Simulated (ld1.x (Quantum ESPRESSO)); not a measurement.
# A PAW potential for antimony, from input to tests

Aim: build the potential from the settings below, then test how well it stands in for the atom: other configurations, scattering, ghost states and the plane-wave cutoff that it needs.

The numbers are computed with ld1.x (Quantum ESPRESSO) 7.5 (PBE, scalar-relativistic, spin-unpolarised reference atom).

## (1) Settings

Typed settings, in words:

| Property | Result |
| --- | --- |
| element | antimony (Sb, Z = 51) |
| type | PAW |
| frozen core | [Kr] |
| valence charge | 15 |
| reference configuration | 4d10 5s1.75 5p3.25 |
| partial waves | 5s (bound): rcut 1.30, rcutus 1.80 bohr; 5s channel at -0.6 Ry: rcut 1.30, rcutus 1.80 bohr; 5p (bound): rcut 1.65, rcutus 2.20 bohr; 5p channel at 3.5 Ry: rcut 1.65, rcutus 2.20 bohr; 4d (bound): rcut 1.35, rcutus 1.65 bohr; 4d channel at -1.85 Ry: rcut 1.35, rcutus 1.65 bohr |
| local potential | all-electron potential smoothed inside 1.75 bohr (lloc = -1) |
| core correction | a·sin(br)/r model core inside 1.10 bohr |
| augmentation charge | PSQ, inside the norm-conserving radii |

## (2) Generation

Sb.in

```
 &input
   title='Sb', zed=51., rel=1, dft='PBE', iswitch=3,
   config='[Kr] 4d10 5s1.75 5p3.25',
   nld=3, rlderiv=2.40, eminld=-4.0, emaxld=5.0, deld=0.02
 /
 &inputp
   pseudotype=3, lpaw=.true., tm=.true., lloc=-1, rcloc=1.75,
   nlcc=.true., rcore=1.10,
   which_augfun='PSQ', rmatch_augfun_nc=.true.,
   file_pseudopw='Sb.UPF', file_wfcaegen='ae.wfc', file_wfcncgen='nc.wfc', file_beta='beta', file_chi='chi', file_wfcusgen='us.wfc'
 /
6
5S  1  0   1.75   0.00  1.30  1.80  0.0
5S  1  0   0.00  -0.60  1.30  1.80  0.0
5P  2  1   3.25   0.00  1.65  2.20  0.0
5P  2  1   0.00   3.50  1.65  2.20  0.0
4D  3  2  10.00   0.00  1.35  1.65  0.0
4D  3  2   0.00  -1.85  1.35  1.65  0.0
 &test
   configts(1)='4d10 5s1.75 5p3.25'
 /
```

Run with:

```bash
$ ld1.x < Sb.in > Sb.out
```

What the program wrote to Sb.out (without the banner and most projector matrices):

```text
     Program LD1 v.7.5
     --------------------------- All-electron run ----------------------------

     Sb
     scalar relativistic calculation

     atomic number is 51.00
     dft =PBE   lsd =0 sic =0 latt =0  beta=0.20 tr2=1.0E-14
     Exchange-correlation= PBE
                           (   1   4   3   4   0   0   0)
     mesh =1243 r(mesh) =  98.80758 a.u. xmin = -7.00 dx = 0.01250
     1 Ry =  13.60569312 eV, c = 137.03599908

     n l     nl                  e(Ry)          e(Ha)          e(eV)
     1 0     1S 1( 2.00)     -2227.4633     -1113.7316    -30306.1818
     2 0     2S 1( 2.00)      -338.9770      -169.4885     -4612.0175
     2 1     2P 1( 6.00)      -304.3113      -152.1556     -4140.3661
     3 0     3S 1( 2.00)       -66.4800       -33.2400      -904.5062
     3 1     3P 1( 6.00)       -55.1809       -27.5904      -750.7743
     4 0     4S 1( 2.00)       -10.9666        -5.4833      -149.2084
     4 1     4P 1( 6.00)        -7.5086        -3.7543      -102.1593
     3 2     3D 1(10.00)       -37.9433       -18.9716      -516.2449
     4 2     4D 1(10.00)        -2.4890        -1.2445       -33.8649
     5 0     5S 1( 1.75)        -0.9581        -0.4790       -13.0355
     5 1     5P 1( 3.25)        -0.3658        -0.1829        -4.9767

     final scf error:  5.7E-15 reached in  25 iterations

     Etot =  -12962.760526 Ry,   -6481.380263 Ha, -176367.341742 eV

     Ekin =   13557.861881 Ry,    6778.930941 Ha,  184464.108162 eV
     Encl =  -31350.023319 Ry,  -15675.011660 Ha, -426538.796683 eV
     Eh   =    5169.581402 Ry,    2584.790701 Ha,   70335.738128 eV
     Exc  =    -340.180490 Ry,    -170.090245 Ha,   -4628.391348 eV

     normalization and overlap integrals

     s(1S/1S) =  1.000000  <r> =   0.0284  <r2> =    0.0011  r(max) =   0.0184
     s(2S/2S) =  1.000000  <r> =   0.1226  <r2> =    0.0177  r(max) =   0.1034
     s(2P/2P) =  1.000000  <r> =   0.1071  <r2> =    0.0140  r(max) =   0.0826
     s(3S/3S) =  1.000000  <r> =   0.3305  <r2> =    0.1249  r(max) =   0.2991
     s(3P/3P) =  1.000000  <r> =   0.3288  <r2> =    0.1254  r(max) =   0.2918
     s(4S/4S) =  1.000000  <r> =   0.7908  <r2> =    0.7071  r(max) =   0.7266
     s(4P/4P) =  1.000000  <r> =   0.8522  <r2> =    0.8291  r(max) =   0.7639
     s(3D/3D) =  1.000000  <r> =   0.3054  <r2> =    0.1106  r(max) =   0.2449
     s(4D/4D) =  1.000000  <r> =   1.0295  <r2> =    1.2527  r(max) =   0.8442
     s(5S/5S) =  1.000000  <r> =   2.2202  <r2> =    5.6135  r(max) =   1.9025
     s(5P/5P) =  1.000000  <r> =   2.8997  <r2> =    9.7933  r(max) =   2.3237

     ------------------------ End of All-electron run ------------------------

     --------------------- Generating PAW atomic setup --------------------

      Generating local potential from pseudized AE potential:
      Matching radius rcloc =   1.7500

      Local pseudo, rcloc= 1.765 Estimated cut-off energy=     7.99 Ry

      Computing core charge for nlcc:

       r > 1.11 : true rho core
       r < 1.11 : rho core = a sin(br)/r    a=  10.72  b=   2.38

      Integrated core pseudo-charge :   6.62
      Wfc-us  5S rcutus= 1.810  Estimated cut-off energy=    13.29 Ry
      Wfc-us  5S rcutus= 1.810  Estimated cut-off energy=    13.74 Ry
      Wfc-us  5P rcutus= 2.210  Estimated cut-off energy=    15.14 Ry
      Wfc-us  5P rcutus= 2.210  Estimated cut-off energy=    25.35 Ry
      Wfc-us  4D rcutus= 1.638  Estimated cut-off energy=    44.88 Ry
      Wfc-us  4D rcutus= 1.638  Estimated cut-off energy=    53.89 Ry

     Required augmentation: PSQ   radius:    2.200000

     Q pseudized with Bessel functions
     Expected ecutrho=     229.5144 due to l1=  2   l2=  2

     Estimated PAW energy = -475.391141 Ryd

     The PAW screened D coefficients
     1.15987     1.05470     0.00000     0.00000     0.00000     0.00000
     1.05470     0.95903     0.00000     0.00000     0.00000     0.00000
     0.00000     0.00000     0.61025     0.88204     0.00000     0.00000
     0.00000     0.00000     0.88204     1.39049     0.00000     0.00000
     0.00000     0.00000     0.00000     0.00000    -3.06838    -1.65437
     0.00000     0.00000     0.00000     0.00000    -1.65437    -0.89912

     The PAW descreened D coefficients (US)
     1.43116     1.28055     0.00000     0.00000     0.00000     0.00000
     1.28055     1.14586     0.00000     0.00000     0.00000     0.00000
     0.00000     0.00000     0.65366     0.77377     0.00000     0.00000
     0.00000     0.00000     0.77377     0.90429     0.00000     0.00000
     0.00000     0.00000     0.00000     0.00000     1.87945     1.16812
     0.00000     0.00000     0.00000     0.00000     1.16812     0.70032

     ------------------- End of pseudopotential generation -------------------

     [... the all-electron block is printed once more ...]


     Computing logarithmic derivative in   2.39754
     Computing logarithmic derivative in   2.39754
     Computing the partial wave expansion
     R is outside the sphere for l=    0 j= 0.00
     R is outside the sphere for l=    0 j= 0.00
     R is outside the sphere for l=    1 j= 0.00
     R is outside the sphere for l=    1 j= 0.00
     R is outside the sphere for l=    2 j= 0.00
     R is outside the sphere for l=    2 j= 0.00

     ---------------------- Testing the pseudopotential ----------------------

     Sb
     scalar relativistic calculation

     atomic number is 51.00   valence charge is 15.00
     dft = SLA  PW   PBX  PBC   lsd =0 sic =0 latt =0  beta=0.20 tr2=1.0E-14
     mesh =1243 r(mesh) =  98.80758 xmin = -7.00 dx = 0.01250

     n l     nl             e AE (Ry)        e PS (Ry)    De AE-PS (Ry)
     3 2     4D   1(10.00)       -2.48903       -2.48903        0.00000
     1 0     5S   1( 1.75)       -0.95809       -0.95810        0.00001
     2 1     5P   1( 3.25)       -0.36578       -0.36579        0.00000

     eps = 4.0E-15  iter =  4

     Etot =  -12962.760526 Ry,   -6481.380263 Ha, -176367.341742 eV
     Etotps =  -475.391166 Ry,    -237.695583 Ha,   -6468.026314 eV

     Ekin =     294.191433 Ry,     147.095717 Ha,    4002.678364 eV
     Encl =    -569.494249 Ry,    -284.747125 Ha,   -7748.363992 eV
     Ehrt =     140.092130 Ry,      70.046065 Ha,    1906.050527 eV
     Ecxc =    -340.180480 Ry,    -170.090240 Ha,   -4628.391212 eV
     (Ecc =     -10.164932 Ry,      -5.082466 Ha,    -138.300942 eV)

     ---------------------- End of pseudopotential test ----------------------
```

Wall time 1.6 s (1 thread, shared host). (Generation and the later configuration tests together.)

All-electron and pseudo partial waves u(r) = r·R(r), from the program's wave files:

| r (bohr) | 5p AE | 5p PS | 5s AE | 5s PS |
| --- | --- | --- | --- | --- |
| 0.110 | -0.0421 | 0.0042 | -0.1155 | 0.0215 |
| 0.220 | 0.1772 | 0.0167 | 0.2321 | 0.0454 |
| 0.330 | 0.0933 | 0.0371 | 0.1268 | 0.0737 |
| 0.440 | -0.1013 | 0.0647 | -0.1596 | 0.1081 |
| 0.550 | -0.2422 | 0.0986 | -0.3455 | 0.1499 |
| 0.660 | -0.2875 | 0.1377 | -0.3710 | 0.1993 |
| 0.770 | -0.2521 | 0.1810 | -0.2741 | 0.2561 |
| 0.880 | -0.1656 | 0.2271 | -0.1118 | 0.3191 |
| 0.990 | -0.0545 | 0.2749 | 0.0709 | 0.3866 |
| 1.100 | 0.0631 | 0.3231 | 0.2459 | 0.4561 |
| 1.210 | 0.1761 | 0.3707 | 0.3985 | 0.5250 |
| 1.320 | 0.2783 | 0.4167 | 0.5229 | 0.5901 |
| 1.430 | 0.3671 | 0.4601 | 0.6185 | 0.6486 |
| 1.540 | 0.4417 | 0.5003 | 0.6874 | 0.6976 |
| 1.650 | 0.5027 | 0.5365 | 0.7328 | 0.7348 |
| 1.760 | 0.5511 | 0.5684 | 0.7586 | 0.7587 |
| 1.870 | 0.5881 | 0.5955 | 0.7682 | 0.7682 |
| 1.980 | 0.6150 | 0.6173 | 0.7648 | 0.7648 |
| 2.090 | 0.6332 | 0.6335 | 0.7512 | 0.7512 |
| 2.200 | 0.6437 | 0.6437 | 0.7298 | 0.7298 |
| 2.310 | 0.6478 | 0.6478 | 0.7026 | 0.7026 |
| 2.420 | 0.6464 | 0.6464 | 0.6713 | 0.6713 |
| 2.530 | 0.6404 | 0.6404 | 0.6373 | 0.6373 |
| 2.640 | 0.6307 | 0.6307 | 0.6016 | 0.6016 |
| 2.750 | 0.6178 | 0.6178 | 0.5653 | 0.5653 |
| 2.860 | 0.6025 | 0.6025 | 0.5289 | 0.5289 |

## (3) Transferability test

Sb.test.in

```
 &input
   title='Sb', zed=51., rel=1, dft='PBE', iswitch=2,
   config='[Kr] 4d10 5s1.75 5p3.25'
 /
 &test
   file_pseudo='Sb.UPF', nconf=8,
   configts(1)='4d10 5s1.75 5p3.25',
   configts(2)='4d10 5s2 5p3',
   configts(3)='4d10 5s2 5p2',
   configts(4)='4d10 5s2 5p1',
   configts(5)='4d10 5s1 5p3',
   configts(6)='4d10 5s2 5p3.3',
   configts(7)='4d10 5s2 5p0',
   configts(8)='4d10 5s0 5p5'
 /
```

Run with:

```bash
$ ld1.x < Sb.test.in > Sb.test.out
```

Sb.test.out, the pseudopotential blocks:

```text
     ---------------------- Testing the pseudopotential ----------------------

     Sb
     scalar relativistic calculation

     atomic number is 51.00   valence charge is 15.00
     dft =SLA  PW   PBX  PBC   lsd =0 sic =0 latt =0  beta=0.20 tr2=1.0E-14
     mesh =1243 r(mesh) =  98.80758 xmin = -7.00 dx = 0.01250

     n l     nl             e AE (Ry)        e PS (Ry)    De AE-PS (Ry)
     3 2     4D   1(10.00)       -2.48903       -2.48903        0.00000
     1 0     5S   1( 1.75)       -0.95809       -0.95810        0.00001
     2 1     5P   1( 3.25)       -0.36578       -0.36579        0.00000

     eps = 4.0E-15  iter =  4

     Etot =  -12962.760526 Ry,   -6481.380263 Ha, -176367.341741 eV
     Etotps =  -475.391166 Ry,    -237.695583 Ha,   -6468.026314 eV

     Ekin =     294.191433 Ry,     147.095717 Ha,    4002.678364 eV
     Encl =    -569.494249 Ry,    -284.747125 Ha,   -7748.363992 eV
     Ehrt =     140.092130 Ry,      70.046065 Ha,    1906.050527 eV
     Ecxc =    -340.180480 Ry,    -170.090240 Ha,   -4628.391212 eV
     (Ecc =     -10.164932 Ry,      -5.082466 Ha,    -138.300942 eV)

     ---------------------- End of pseudopotential test ----------------------

     ---------------------- Testing the pseudopotential ----------------------

     Sb
     [...]
     n l     nl             e AE (Ry)        e PS (Ry)    De AE-PS (Ry)
     3 2     4D   1(10.00)       -2.46278       -2.46267       -0.00012
     1 0     5S   1( 2.00)       -0.94302       -0.94302       -0.00000
     2 1     5P   1( 3.00)       -0.35484       -0.35484        0.00000

     eps = 3.5E-15  iter =  8

     Etot =  -12962.908074 Ry,   -6481.454037 Ha, -176369.349231 eV
     Etotps =  -475.538728 Ry,    -237.769364 Ha,   -6470.034006 eV
     dEtot_ae =      -0.147548 Ry
     dEtot_ps =      -0.147563 Ry,   Delta E=       0.000015 Ry

     [...]
     ---------------------- End of pseudopotential test ----------------------

     ---------------------- Testing the pseudopotential ----------------------

     Sb
     [...]
     n l     nl             e AE (Ry)        e PS (Ry)    De AE-PS (Ry)
     3 2     4D   1(10.00)       -3.08747       -3.08740       -0.00008
     1 0     5S   1( 2.00)       -1.51689       -1.51687       -0.00003
     2 1     5P   1( 2.00)       -0.88146       -0.88144       -0.00002

     eps = 8.7E-15  iter = 11

     Etot =  -12962.296789 Ry,   -6481.148394 Ha, -176361.032276 eV
     Etotps =  -474.927306 Ry,    -237.463653 Ha,   -6461.715178 eV
     dEtot_ae =       0.463737 Ry
     dEtot_ps =       0.463860 Ry,   Delta E=      -0.000123 Ry

     [...]
     ---------------------- End of pseudopotential test ----------------------

     ---------------------- Testing the pseudopotential ----------------------

     Sb
     [...]
     n l     nl             e AE (Ry)        e PS (Ry)    De AE-PS (Ry)
     3 2     4D   1(10.00)       -3.81151       -3.81208        0.00057
     1 0     5S   1( 2.00)       -2.16204       -2.16210        0.00006
     2 1     5P   1( 1.00)       -1.47592       -1.47597        0.00005

     eps = 5.6E-15  iter = 12

     Etot =  -12961.123165 Ry,   -6480.561582 Ha, -176345.064311 eV
     Etotps =  -473.753387 Ry,    -236.876693 Ha,   -6445.743195 eV
     dEtot_ae =       1.637361 Ry
     dEtot_ps =       1.637779 Ry,   Delta E=      -0.000418 Ry

     [...]
     ---------------------- End of pseudopotential test ----------------------

     ---------------------- Testing the pseudopotential ----------------------

     Sb
     [...]
     n l     nl             e AE (Ry)        e PS (Ry)    De AE-PS (Ry)
     3 2     4D   1(10.00)       -3.19116       -3.19159        0.00043
     1 0     5S   1( 1.00)       -1.57755       -1.57757        0.00002
     2 1     5P   1( 3.00)       -0.92940       -0.92939       -0.00001

     eps = 8.4E-15  iter =  8

     Etot =  -12961.654969 Ry,   -6480.827485 Ha, -176352.299875 eV
     Etotps =  -474.285424 Ry,    -237.142712 Ha,   -6452.981926 eV
     dEtot_ae =       1.105557 Ry
     dEtot_ps =       1.105742 Ry,   Delta E=      -0.000185 Ry

     [...]
     ---------------------- End of pseudopotential test ----------------------

     ---------------------- Testing the pseudopotential ----------------------

     Sb
     [...]
     n l     nl             e AE (Ry)        e PS (Ry)    De AE-PS (Ry)
     3 2     4D   1(10.00)       -2.30040       -2.30032       -0.00007
     1 0     5S   1( 2.00)       -0.79002       -0.79003        0.00001
     2 1     5P   1( 3.30)       -0.21468       -0.21470        0.00001

     eps = 5.4E-16  iter =  9

     Etot =  -12962.993236 Ry,   -6481.496618 Ha, -176370.507929 eV
     Etotps =  -475.623913 Ry,    -237.811956 Ha,   -6471.192996 eV
     dEtot_ae =      -0.232710 Ry
     dEtot_ps =      -0.232747 Ry,   Delta E=       0.000036 Ry

     [...]
     ---------------------- End of pseudopotential test ----------------------

     ---------------------- Testing the pseudopotential ----------------------

     Sb
     [...]
     n l     nl             e AE (Ry)        e PS (Ry)    De AE-PS (Ry)
     3 2     4D   1(10.00)       -4.61393       -4.61633        0.00240
     1 0     5S   1( 2.00)       -2.85948       -2.85995        0.00047
     2 1     5P   1( 0.00)       -2.12122       -2.12164        0.00042

     eps = 9.7E-15  iter = 13

     Etot =  -12959.328843 Ry,   -6479.664422 Ha, -176320.651321 eV
     Etotps =  -471.958403 Ry,    -235.979202 Ha,   -6421.321199 eV
     dEtot_ae =       3.431683 Ry
     dEtot_ps =       3.432763 Ry,   Delta E=      -0.001080 Ry

     [...]
     ---------------------- End of pseudopotential test ----------------------

     ---------------------- Testing the pseudopotential ----------------------

     Sb
     [...]
     n l     nl             e AE (Ry)        e PS (Ry)    De AE-PS (Ry)
     3 2     4D   1(10.00)       -2.66291       -2.66361        0.00070
     1 0     5S   1( 0.00)       -1.05555       -1.05560        0.00005
     2 1     5P   1( 5.00)       -0.43686       -0.43684       -0.00002

     eps = 1.6E-15  iter =  9

     Etot =  -12961.700416 Ry,   -6480.850208 Ha, -176352.918216 eV
     Etotps =  -474.330906 Ry,    -237.165453 Ha,   -6453.600742 eV
     dEtot_ae =       1.060110 Ry
     dEtot_ps =       1.060260 Ry,   Delta E=      -0.000150 Ry

     [...]
     ---------------------- End of pseudopotential test ----------------------
```

Excitation and ionisation energies from 4d10 5s1.75 5p3.25, with the error of the potential.

```tsv
valence configuration	charge	ΔE all-electron (eV)	error AE − PS (meV)
4d10 5s2 5p3	0	-2.007	+0.2
4d10 5s2 5p2	+1	6.309	-1.7
4d10 5s2 5p1	+2	22.277	-5.7
4d10 5s1 5p3	+1	15.042	-2.5
4d10 5s2 5p3.3	-0.3	-3.166	+0.5
4d10 5s2 5p0	+3	46.690	-15
4d10 5s0 5p5	0	14.424	-2.0
```

## (4) Does it scatter like the atom?

Taken from the files of the generation run. The phase is arctan(r·u′/u) with u = r·R, unwrapped, with energies in Ry. A pole is an energy at which the radial function vanishes at the test radius. The pseudo phase is shifted by a multiple of π to meet the all-electron one at the reference energy. Levels narrower than the energy grid can be missing from the poles. Where the grid stepped over a known ghost or core level, its pole and its step of π were put in at the level's energy. The last column is the largest difference on the grid between −1 and +1 Ry.

| channel | radius (bohr) | reference (Ry) | poles AE | poles PS | window around the reference with phases within 0.05 rad (Ry) | largest difference near zero (rad) |
| --- | --- | --- | --- | --- | --- | --- |
| s | 2.40 | -0.96 | 0.83 | -1.81, 0.83 | above -1.8 | 0.000 |
| p | 2.40 | -0.37 | 2.29 | 2.29 | the whole range | 0.000 |
| d | 2.40 | -2.49 | -2.40, 4.88 | -2.40, 4.90 | the whole range | 0.001 |

Phases (rad) along the scan:

| E (Ry) | d AE | d PS | s AE | s PS |
| --- | --- | --- | --- | --- |
| -4.00 | 1.345 | 1.345 | 1.298 | 4.439 |
| -3.52 | 1.319 | 1.319 | 1.264 | 4.405 |
| -3.04 | 1.263 | 1.263 | 1.213 | 4.354 |
| -2.56 | -0.295 | -0.296 | 1.130 | 4.271 |
| -2.08 | -1.746 | -1.746 | 0.967 | 4.109 |
| -1.60 | -1.814 | -1.814 | 0.548 | 0.547 |
| -1.12 | -1.864 | -1.864 | -0.485 | -0.485 |
| -0.64 | -1.921 | -1.921 | -1.151 | -1.151 |
| -0.16 | -2.001 | -2.001 | -1.387 | -1.387 |
| 0.32 | -2.132 | -2.132 | -1.499 | -1.499 |
| 0.80 | -2.388 | -2.389 | -1.567 | -1.567 |
| 1.28 | -2.958 | -2.959 | -1.618 | -1.618 |
| 1.76 | -3.762 | -3.762 | -1.660 | -1.660 |
| 2.24 | -4.216 | -4.216 | -1.701 | -1.701 |
| 2.72 | -4.424 | -4.423 | -1.745 | -1.744 |
| 3.20 | -4.536 | -4.535 | -1.797 | -1.797 |
| 3.68 | -4.606 | -4.605 | -1.868 | -1.868 |
| 4.16 | -4.657 | -4.655 | -1.978 | -1.979 |
| 4.64 | -4.696 | -4.694 | -2.182 | -2.187 |

## (5) Cutoff and ghost test in a Bessel basis

This step uses the generator's waves and projectors in a separate script. Basis: spherical Bessel functions vanishing at 20 bohr, q² up to the cutoff; potential fixed at the reference.

All-electron valence levels (Ry): 5s -0.9581, 5p -0.3658, 4d -2.4890. The lowest levels of each channel (Ry) by cutoff; the last column sums, over occupied levels, occupation times the distance from the level at 400 Ry. A positive value at high cutoff is not a bound level.

| cutoff (Ry) | s #1 | s #2 | p #1 | d #1 | f #1 | Σ f·Δε (mRy) |
| --- | --- | --- | --- | --- | --- | --- |
| 8 | -0.9505 | -0.0370 | -0.3657 | -0.4619 | 0.1095 | 20284.9 |
| 18 | -1.0756 | -0.9560 | -0.3658 | -2.0584 | 0.1095 | 4310.4 |
| 30 | -1.7364 | -0.9580 | -0.3658 | -2.4514 | 0.1095 | 376.7 |
| 50 | -1.8087 | -0.9581 | -0.3658 | -2.4881 | 0.1095 | 9.9 |
| 70 | -1.8097 | -0.9581 | -0.3658 | -2.4889 | 0.1095 | 1.1 |
| 90 | -1.8097 | -0.9581 | -0.3658 | -2.4890 | 0.1095 | 0.7 |
| 110 | -1.8097 | -0.9581 | -0.3658 | -2.4890 | 0.1095 | 0.2 |
| 400 | -1.8097 | -0.9581 | -0.3658 | -2.4890 | 0.1095 | 0.0 |

The sum stays within 10 mRy from 50 Ry and within 1 mRy from 90 Ry. The sum leaves out empty levels, which can need more. Ghost test: ghost state, bound below the all-electron valence or empty levels of the same l: s at -24.6 eV.

## (6) Results

| quantity | value |
| --- | --- |
| cutoffs for 10 and 1 mRy, occupied levels | 50 Ry and 90 Ry |
| bound ghosts | s at -24.62 eV |
| largest test error (AE − PS) | -15 meV, for 4d10 5s2 5p0 |
| largest phase difference near zero energy, channels read | 0.001 rad |
| lowest eigenvalue of the overlap (Bessel basis) | 0.478 (s) |
| density cutoff estimated by the generator | 230 Ry |

In words: A bound ghost (s) makes it unfit for use: electrons can fall into a state that the atom doesn't have. The worst unpolarised test, 4d10 5s2 5p0, is off by 15 meV on 46.7 eV; by total energies transferability rates as good. Atomic tests can pass in spite of a ghost, since they solve only for the levels asked. It counts as of middling hardness, with 50 Ry needed at the looser tolerance. The slowest occupied level is 4d: taken alone it needs 50 Ry to come within 1 mRy, against 21 Ry for 5s. Near zero energy the phases of the channels with partial waves agree within 0.001 rad. The pseudo curves have a pole with no partner nearby in the atom's: s at -1.81 Ry. All of this concerns the isolated atom, not yet a solid.
